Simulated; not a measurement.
# RaF2 (fluorite): from the first guess to the electronic structure

Aim: bring RaF2 (fluorite) to zero pressure, then compute its bands, density of states and charges.

Method: DFT r²SCAN, scalar-relativistic, plane waves, PAW (the target; the first runs use scalar-relativistic PBE).

2 further runs of the same task are left out: 1 that didn't finish, 1 set aside as unsound or not needed.

## Step 1: The starting structure

It takes space group Fm-3m (No. 225, cubic). Conventional cell: a = 6.533 Å, b = 6.533 Å, c = 6.533 Å, α = 90.00°, β = 90.00°, γ = 90.00°. Around Ra (site symmetry m-3m) lie 8 F at 2.83 Å. Around F (site symmetry -43m) lie 4 Ra at 2.83 Å.

Structure file:

```
CELL_PARAMETERS angstrom
0.00000 3.26674 3.26674
3.26674 0.00000 3.26674
3.26674 3.26674 0.00000
ATOMIC_POSITIONS crystal
Ra 0.00000 0.00000 0.00000
F 0.25000 0.25000 0.25000
F 0.75000 0.75000 0.75000
```

## Step 2: The first run (PBE, 6×6×6 mesh)

File input.yaml:

```yaml
crystal:
  lattice:
    - [0.0, 3.266738605, 3.266738605]
    - [3.266738605, 0.0, 3.266738605]
    - [3.266738605, 3.266738605, 0.0]
  atoms:
    - { symbol: Ra, position: [0.0, 0.0, 0.0] }
    - { symbol: F, position: [0.25, 0.25, 0.25] }
    - { symbol: F, position: [0.75, 0.75, 0.75] }
basis:
  ecutwfc: 600
  ecutrho_ratio: 5
kpoints:
  mp_grid: { grid: [6, 6, 6] }
hamiltonian:
  xc: pbe
scf:
  occupations: { method: gaussian, width: 0.05 }
output:
  forces: true
  stress: true
  eigenvalues: true
```

Command:

```sh
dft run input.yaml --threads 4 --pin off --max-ram 8192MiB --backend cpu --events-out ev --progress --plain --runs-dir out
```

What it wrote (excerpt; [...] marks lines left out):

```text
Warning: RAYON_NUM_THREADS=4 ignored (pool sized by the plan → 4); use --threads N
[...]
Pseudopotentials: kind: paw
Pseudopotential: Ra, paw, valence charge 20, recommended cutoff 540 eV (normal), Ra.paw
Pseudopotential: F, paw, valence charge 7, recommended cutoff 420 eV (normal), F.paw
Functional definition: PBE
[...]
Crystal: 3 atoms, lattice volume = 69.723 Å³
Basis set: ecut = 600 eV, 2277 PW (Γ), exchange–correlation on 90×90×90 points (8 copies of the dense FFT grid, shifted against one another)
Bands: 21, of which v1, the nominal top of the filled ones, is band 17 counted from 1 (16 counted from 0)
Symmetry: 48 space group operations
Space group: Fm-3m (ITA 225), of the structure as read, at distance tolerance 4.1e-5 Å
k-points: 16 of 216
[...]
SCF iter   1: F=—  HF=-16988.664921 eV  |F-HF|=—  |Δ(HF+E_count)|=         —  Δρ=2.17e-1  dr2=3.15e1  ethr=3.10e-3  ⟨swp⟩=10.5  Hψ=2299  notcnv=0
[...]
SCF iter   9: F=-16980.710370 eV  HF=-16980.710370 eV  |F-HF|=1.97e-8  |Δ(HF+E_count)|=   9.92e-8  Δρ=5.47e-6  dr2=2.40e-8  ethr=2.94e-10  ⟨swp⟩=9.4  Hψ=2014  notcnv=0
[...]
SCF converged after 9 iterations
Free energy (F): -16980.710370 eV
[...]
E sigma→0 (E₀):  -16980.710370 eV
Fermi energy:    6.859078 eV
[...]
--- Forces (eV/Å), atoms counted from 1 ---
  atom   1  Ra    -0.00000000     0.00000000    -0.00000000
  atom   2  F     -0.00000000    -0.00000000     0.00000000
  atom   3  F      0.00000000     0.00000000     0.00000000
[...]
--- Stress (GPa, compression-positive) ---
       -1.865700       0.000000       0.000000
        0.000000      -1.865700      -0.000000
        0.000000       0.000000      -1.865700
  P = ⅓ Tr σ = -1.8657 GPa (-18.657 kbar)
--- Band table (eV; the first three rows and the last of 16) ---
  k-point 0: bands = ["-55.0106", "-55.0106", "-55.0058", "-55.0058", "-55.0058", "-21.0844", "-14.9650", "-14.8853", "-2.6512", "-2.6512", "-2.6512", "2.7641", "2.7641", "2.7641", "3.8713", "3.8713", "3.8713", "9.7657", "13.4937", "13.4937", "15.3098"]
[...]
```

It took 1 s on 4 threads of Intel Xeon Platinum 8375C at 2.90GHz (Ice Lake), shared host; peak memory 0.55 GiB.

Result: volume 23.241 Å³/atom, pressure -1.87 GPa, mesh gap 5.81 eV.

## Step 3: Next volume: 22.952 Å³/atom (PBE, 6×6×6 mesh)

Changes to input.yaml since step 2:

```diff
@@ -2,5 +2,5 @@
   lattice:
-    - [0.0, 3.266738605, 3.266738605]
-    - [3.266738605, 0.0, 3.266738605]
-    - [3.266738605, 3.266738605, 0.0]
+    - [0.0, 3.2531381635, 3.2531381635]
+    - [3.2531381635, 0.0, 3.2531381635]
+    - [3.2531381635, 3.2531381635, 0.0]
   atoms:
```

Command:

```sh
dft run input.yaml --threads 4 --pin off --max-ram 8192MiB --backend cpu --events-out ev --progress --plain --runs-dir out
```

What it wrote (excerpt; [...] marks lines left out):

```text
Warning: RAYON_NUM_THREADS=4 ignored (pool sized by the plan → 4); use --threads N
[...]
[... 4 set-up lines as earlier in the session ...]
[...]
Crystal: 3 atoms, lattice volume = 68.855 Å³
Basis set: ecut = 600 eV, 2277 PW (Γ), exchange–correlation on 90×90×90 points (8 copies of the dense FFT grid, shifted against one another)
Bands: 21, of which v1, the nominal top of the filled ones, is band 17 counted from 1 (16 counted from 0)
[... 2 set-up lines as earlier in the session ...]
k-points: 16 of 216
[...]
SCF iter   1: F=—  HF=-16988.630114 eV  |F-HF|=—  |Δ(HF+E_count)|=         —  Δρ=2.17e-1  dr2=3.11e1  ethr=3.10e-3  ⟨swp⟩=10.1  Hψ=2287  notcnv=0
[...]
SCF iter   9: F=-16980.719088 eV  HF=-16980.719088 eV  |F-HF|=1.60e-8  |Δ(HF+E_count)|=   1.04e-7  Δρ=4.94e-6  dr2=1.93e-8  ethr=2.94e-10  ⟨swp⟩=8.6  Hψ=1946  notcnv=0
[...]
SCF converged after 9 iterations
Free energy (F): -16980.719088 eV
[...]
E sigma→0 (E₀):  -16980.719088 eV
Fermi energy:    7.006645 eV
[...]
--- Forces (eV/Å), atoms counted from 1 ---
  atom   1  Ra    -0.00000000     0.00000000     0.00000000
  atom   2  F      0.00000000     0.00000000    -0.00000000
  atom   3  F      0.00000000    -0.00000000    -0.00000000
[...]
--- Stress (GPa, compression-positive) ---
       -1.348945      -0.000000       0.000000
       -0.000000      -1.348945       0.000000
       -0.000000       0.000000      -1.348945
  P = ⅓ Tr σ = -1.3489 GPa (-13.489 kbar)
--- Band table (eV; the first three rows and the last of 16) ---
  k-point 0: bands = ["-54.8224", "-54.8224", "-54.8176", "-54.8176", "-54.8176", "-20.9107", "-14.8585", "-14.7813", "-2.4767", "-2.4767", "-2.4767", "2.8541", "2.8541", "2.8541", "3.9875", "3.9875", "3.9875", "9.9364", "13.6679", "13.6679", "15.5295"]
[...]
```

Wall time 1 s (4 threads of Intel Xeon Platinum 8375C at 2.90GHz (Ice Lake), shared host); peak memory 0.55 GiB.

This gives: volume 22.952 Å³/atom, pressure -1.35 GPa, mesh gap 5.86 eV.

## Step 4: Volume 22.280 Å³/atom (PBE, 6×6×6 mesh)

Changes to input.yaml since step 3:

```diff
@@ -2,5 +2,5 @@
   lattice:
-    - [0.0, 3.2531381635, 3.2531381635]
-    - [3.2531381635, 0.0, 3.2531381635]
-    - [3.2531381635, 3.2531381635, 0.0]
+    - [0.0, 3.2210978246, 3.2210978246]
+    - [3.2210978246, 0.0, 3.2210978246]
+    - [3.2210978246, 3.2210978246, 0.0]
   atoms:
```

Command:

```sh
dft run input.yaml --threads 4 --pin off --max-ram 8192MiB --backend cpu --events-out ev --progress --plain --runs-dir out
```

What it wrote (excerpt; [...] marks lines left out):

```text
Warning: RAYON_NUM_THREADS=4 ignored (pool sized by the plan → 4); use --threads N
[...]
[... 4 set-up lines as earlier in the session ...]
[...]
Crystal: 3 atoms, lattice volume = 66.841 Å³
Basis set: ecut = 600 eV, 2229 PW (Γ), exchange–correlation on 90×90×90 points (8 copies of the dense FFT grid, shifted against one another)
Bands: 21, of which v1, the nominal top of the filled ones, is band 17 counted from 1 (16 counted from 0)
[... 2 set-up lines as earlier in the session ...]
k-points: 16 of 216
[...]
SCF iter   1: F=—  HF=-16988.533727 eV  |F-HF|=—  |Δ(HF+E_count)|=         —  Δρ=2.17e-1  dr2=3.02e1  ethr=3.10e-3  ⟨swp⟩=10.2  Hψ=2309  notcnv=0
[...]
SCF iter   9: F=-16980.727735 eV  HF=-16980.727735 eV  |F-HF|=1.06e-8  |Δ(HF+E_count)|=   1.21e-7  Δρ=4.06e-6  dr2=1.29e-8  ethr=2.94e-10  ⟨swp⟩=9.1  Hψ=2068  notcnv=0
[...]
SCF converged after 9 iterations
Free energy (F): -16980.727735 eV
[...]
E sigma→0 (E₀):  -16980.727735 eV
Fermi energy:    7.366324 eV
[...]
--- Forces (eV/Å), atoms counted from 1 ---
  atom   1  Ra    -0.00000000    -0.00000000     0.00000000
  atom   2  F      0.00000000     0.00000000    -0.00000000
  atom   3  F     -0.00000000     0.00000000    -0.00000000
[...]
--- Stress (GPa, compression-positive) ---
        0.012333      -0.000000      -0.000000
        0.000000       0.012333       0.000000
       -0.000000      -0.000000       0.012333
  P = ⅓ Tr σ = 0.0123 GPa (0.123 kbar)
--- Band table (eV; the first three rows and the last of 16) ---
  k-point 0: bands = ["-54.3684", "-54.3684", "-54.3637", "-54.3637", "-54.3637", "-20.4944", "-14.5976", "-14.5289", "-2.0571", "-2.0571", "-2.0571", "3.0724", "3.0724", "3.0724", "4.2709", "4.2709", "4.2709", "10.3502", "14.0880", "14.0880", "16.0617"]
[...]
```

Wall time 1 s (4 threads of Intel Xeon Platinum 8375C at 2.90GHz (Ice Lake), shared host); peak memory 0.54 GiB.

Read off: volume 22.280 Å³/atom, pressure 0.01 GPa, gap on the mesh 5.97 eV.

## Step 5: First run at r²SCAN

Changes to input.yaml since step 4:

```diff
@@ -15,3 +15,3 @@
 hamiltonian:
-  xc: pbe
+  xc: r2scan
 scf:
```

Command:

```sh
dft run input.yaml --threads 4 --pin off --max-ram 8192MiB --backend cpu --events-out ev --progress --plain --runs-dir out
```

What it wrote (excerpt; [...] marks lines left out):

```text
Warning: RAYON_NUM_THREADS=4 ignored (pool sized by the plan → 4); use --threads N
[...]
[... 2 set-up lines as earlier in the session ...]
Pseudopotential: F, paw, valence charge 7, recommended cutoff 500 eV (meta_gga), F.paw
Functional definition: r2SCAN
[...]
Crystal: 3 atoms, lattice volume = 66.841 Å³
Basis set: ecut = 600 eV, 2229 PW (Γ), exchange–correlation on 180×180×180 points (64 copies of the dense FFT grid, shifted against one another)
Bands: 21, of which v1, the nominal top of the filled ones, is band 17 counted from 1 (16 counted from 0)
[... 2 set-up lines as earlier in the session ...]
k-points: 16 of 216
[...]
SCF iter   1: F=—  HF=-16999.718653 eV  |F-HF|=—  |Δ(HF+E_count)|=         —  Δρ=1.87e-1  dr2=2.20e1  dr2_τ=3.14e-1  ethr=3.10e-3  ⟨swp⟩=10.2  Hψ=2328  notcnv=0
[...]
SCF iter   9: F=-16993.356828 eV  HF=-16993.356828 eV  |F-HF|=2.80e-9  |Δ(HF+E_count)|=   2.90e-8  Δρ=2.25e-6  dr2=3.39e-9  dr2_τ=1.45e-10  ethr=2.94e-10  ⟨swp⟩=8.8  Hψ=1923  notcnv=0
[...]
SCF converged after 9 iterations
Free energy (F): -16993.356828 eV
[...]
E sigma→0 (E₀):  -16993.356828 eV
Fermi energy:    7.156541 eV
[...]
--- Forces (eV/Å), atoms counted from 1 ---
  atom   1  Ra    -0.00000000     0.00000000    -0.00000000
  atom   2  F      0.00000000     0.00000000     0.00000000
  atom   3  F     -0.00000000     0.00000000    -0.00000000
[...]
--- Stress (GPa, compression-positive) ---
       -1.257894       0.000000       0.000000
       -0.000000      -1.257894       0.000000
        0.000000      -0.000000      -1.257894
  P = ⅓ Tr σ = -1.2579 GPa (-12.579 kbar)
--- Band table (eV; the first three rows and the last of 16) ---
  k-point 0: bands = ["-55.8056", "-55.8056", "-55.7995", "-55.7995", "-55.7995", "-21.4566", "-16.2256", "-16.1949", "-2.5958", "-2.5958", "-2.5958", "2.5807", "2.5807", "2.5807", "3.7606", "3.7606", "3.7606", "10.4358", "14.3254", "14.3254", "16.4621"]
[...]
```

Run time: 2.1 s. Hardware: 4 threads of Intel Xeon Platinum 8375C at 2.90GHz (Ice Lake), shared host; peak memory 0.88 GiB.

Read off: volume 22.280 Å³/atom, pressure -1.26 GPa, mesh gap 6.56 eV.

## Step 6: Next volume: 22.093 Å³/atom

Changes to input.yaml since step 5:

```diff
@@ -2,5 +2,5 @@
   lattice:
-    - [0.0, 3.2210978246, 3.2210978246]
-    - [3.2210978246, 0.0, 3.2210978246]
-    - [3.2210978246, 3.2210978246, 0.0]
+    - [0.0, 3.2120685387, 3.2120685387]
+    - [3.2120685387, 0.0, 3.2120685387]
+    - [3.2120685387, 3.2120685387, 0.0]
   atoms:
```

Command:

```sh
dft run input.yaml --threads 4 --pin off --max-ram 8192MiB --backend cpu --events-out ev --progress --plain --runs-dir out
```

What it wrote (excerpt; [...] marks lines left out):

```text
Warning: RAYON_NUM_THREADS=4 ignored (pool sized by the plan → 4); use --threads N
[...]
[... 4 set-up lines as earlier in the session ...]
[...]
Crystal: 3 atoms, lattice volume = 66.280 Å³
Basis set: ecut = 600 eV, 2229 PW (Γ), exchange–correlation on 180×180×180 points (64 copies of the dense FFT grid, shifted against one another)
Bands: 21, of which v1, the nominal top of the filled ones, is band 17 counted from 1 (16 counted from 0)
[... 1 set-up line as earlier in the session ...]
Space group: Fm-3m (ITA 225), of the structure as read, at distance tolerance 4.0e-5 Å
k-points: 16 of 216
[...]
SCF iter   1: F=—  HF=-16999.702117 eV  |F-HF|=—  |Δ(HF+E_count)|=         —  Δρ=1.87e-1  dr2=2.19e1  dr2_τ=3.10e-1  ethr=3.10e-3  ⟨swp⟩=10.8  Hψ=2343  notcnv=0
[...]
SCF iter   8: F=-16993.360503 eV  HF=-16993.360503 eV  |F-HF|=7.66e-8  |Δ(HF+E_count)|=   5.51e-7  Δρ=1.10e-5  dr2=9.38e-8  dr2_τ=2.55e-9  ethr=2.94e-10  ⟨swp⟩=7.8  Hψ=2273  notcnv=0
[...]
SCF converged after 8 iterations
Free energy (F): -16993.360503 eV
[...]
E sigma→0 (E₀):  -16993.360503 eV
Fermi energy:    7.259633 eV
[...]
--- Forces (eV/Å), atoms counted from 1 ---
  atom   1  Ra    -0.00000000     0.00000000     0.00000000
  atom   2  F     -0.00000000     0.00000000     0.00000000
  atom   3  F     -0.00000000     0.00000000    -0.00000000
[...]
--- Stress (GPa, compression-positive) ---
       -0.834733      -0.000000       0.000000
        0.000000      -0.834733       0.000000
       -0.000000       0.000000      -0.834733
  P = ⅓ Tr σ = -0.8347 GPa (-8.347 kbar)
--- Band table (eV; the first three rows and the last of 16) ---
  k-point 0: bands = ["-55.6740", "-55.6740", "-55.6679", "-55.6679", "-55.6679", "-21.3385", "-16.1489", "-16.1230", "-2.4748", "-2.4748", "-2.4748", "2.6428", "2.6428", "2.6428", "3.8420", "3.8420", "3.8420", "10.5532", "14.4468", "14.4468", "16.6177"]
[...]
```

It took 1.9 s on 4 threads of Intel Xeon Platinum 8375C at 2.90GHz (Ice Lake), shared host; peak memory 0.89 GiB.

This gives: volume 22.093 Å³/atom, pressure -0.83 GPa, gap on the mesh 6.59 eV.

## Step 7: Volume 21.749 Å³/atom

Changes to input.yaml since step 6:

```diff
@@ -2,5 +2,5 @@
   lattice:
-    - [0.0, 3.2120685387, 3.2120685387]
-    - [3.2120685387, 0.0, 3.2120685387]
-    - [3.2120685387, 3.2120685387, 0.0]
+    - [0.0, 3.1952695652, 3.1952695652]
+    - [3.1952695652, 0.0, 3.1952695652]
+    - [3.1952695652, 3.1952695652, 0.0]
   atoms:
```

Command:

```sh
dft run input.yaml --threads 4 --pin off --max-ram 8192MiB --backend cpu --events-out ev --progress --plain --runs-dir out
```

What it wrote (excerpt; [...] marks lines left out):

```text
Warning: RAYON_NUM_THREADS=4 ignored (pool sized by the plan → 4); use --threads N
[...]
[... 4 set-up lines as earlier in the session ...]
[...]
Crystal: 3 atoms, lattice volume = 65.246 Å³
Basis set: ecut = 600 eV, 2109 PW (Γ), exchange–correlation on 180×180×180 points (64 copies of the dense FFT grid, shifted against one another)
Bands: 21, of which v1, the nominal top of the filled ones, is band 17 counted from 1 (16 counted from 0)
[... 2 set-up lines as earlier in the session ...]
k-points: 16 of 216
[...]
SCF iter   1: F=—  HF=-16999.666215 eV  |F-HF|=—  |Δ(HF+E_count)|=         —  Δρ=1.87e-1  dr2=2.16e1  dr2_τ=3.01e-1  ethr=3.10e-3  ⟨swp⟩=11.1  Hψ=2368  notcnv=0
[...]
SCF iter   8: F=-16993.363244 eV  HF=-16993.363244 eV  |F-HF|=4.94e-8  |Δ(HF+E_count)|=   5.30e-7  Δρ=8.81e-6  dr2=6.08e-8  dr2_τ=1.36e-9  ethr=2.94e-10  ⟨swp⟩=7.6  Hψ=2278  notcnv=0
[...]
SCF converged after 8 iterations
Free energy (F): -16993.363244 eV
[...]
E sigma→0 (E₀):  -16993.363244 eV
Fermi energy:    7.455728 eV
[...]
--- Forces (eV/Å), atoms counted from 1 ---
  atom   1  Ra    -0.00000000     0.00000000     0.00000000
  atom   2  F      0.00000000     0.00000000     0.00000000
  atom   3  F      0.00000000     0.00000000    -0.00000000
[...]
--- Stress (GPa, compression-positive) ---
        0.004146       0.000000       0.000000
        0.000000       0.004146       0.000000
        0.000000      -0.000000       0.004146
  P = ⅓ Tr σ = 0.0041 GPa (0.041 kbar)
--- Band table (eV; the first three rows and the last of 16) ---
  k-point 0: bands = ["-55.4261", "-55.4261", "-55.4201", "-55.4201", "-55.4201", "-21.1173", "-16.0019", "-15.9863", "-2.2473", "-2.2473", "-2.2473", "2.7610", "2.7610", "2.7610", "3.9971", "3.9971", "3.9971", "10.7756", "14.6758", "14.6758", "16.9120"]
[...]
```

Run time: 2 s. Hardware: 4 threads of Intel Xeon Platinum 8375C at 2.90GHz (Ice Lake), shared host; peak memory 0.88 GiB.

Read off: volume 21.749 Å³/atom, pressure 0.00 GPa, gap on the mesh 6.64 eV.

## Step 8: The way to zero pressure

```csv
step,level,mesh,relaxed,volume (Å³/atom),pressure (GPa)
2,PBE,6×6×6,nothing,23.241,-1.87
3,PBE,6×6×6,nothing,22.952,-1.35
4,PBE,6×6×6,nothing,22.280,0.01
5,r²SCAN,6×6×6,nothing,22.280,-1.26
6,r²SCAN,6×6×6,nothing,22.093,-0.83
7,r²SCAN,6×6×6,nothing,21.749,0.00
```

How the cell compares, before and after:

| cell as typed | before | after | change |
| --- | --- | --- | --- |
| a (Å) | 4.620 | 4.519 | -2.2 % |
| b (Å) | 4.620 | 4.519 | -2.2 % |
| c (Å) | 4.620 | 4.519 | -2.2 % |
| volume (Å³/atom) | 23.241 | 21.749 | -6.4 % |
| shortest distance (Å) | 2.829 | 2.767 | -2.2 % |
| space group | Fm-3m | Fm-3m | same |

(Continued in part 2 of 2.)
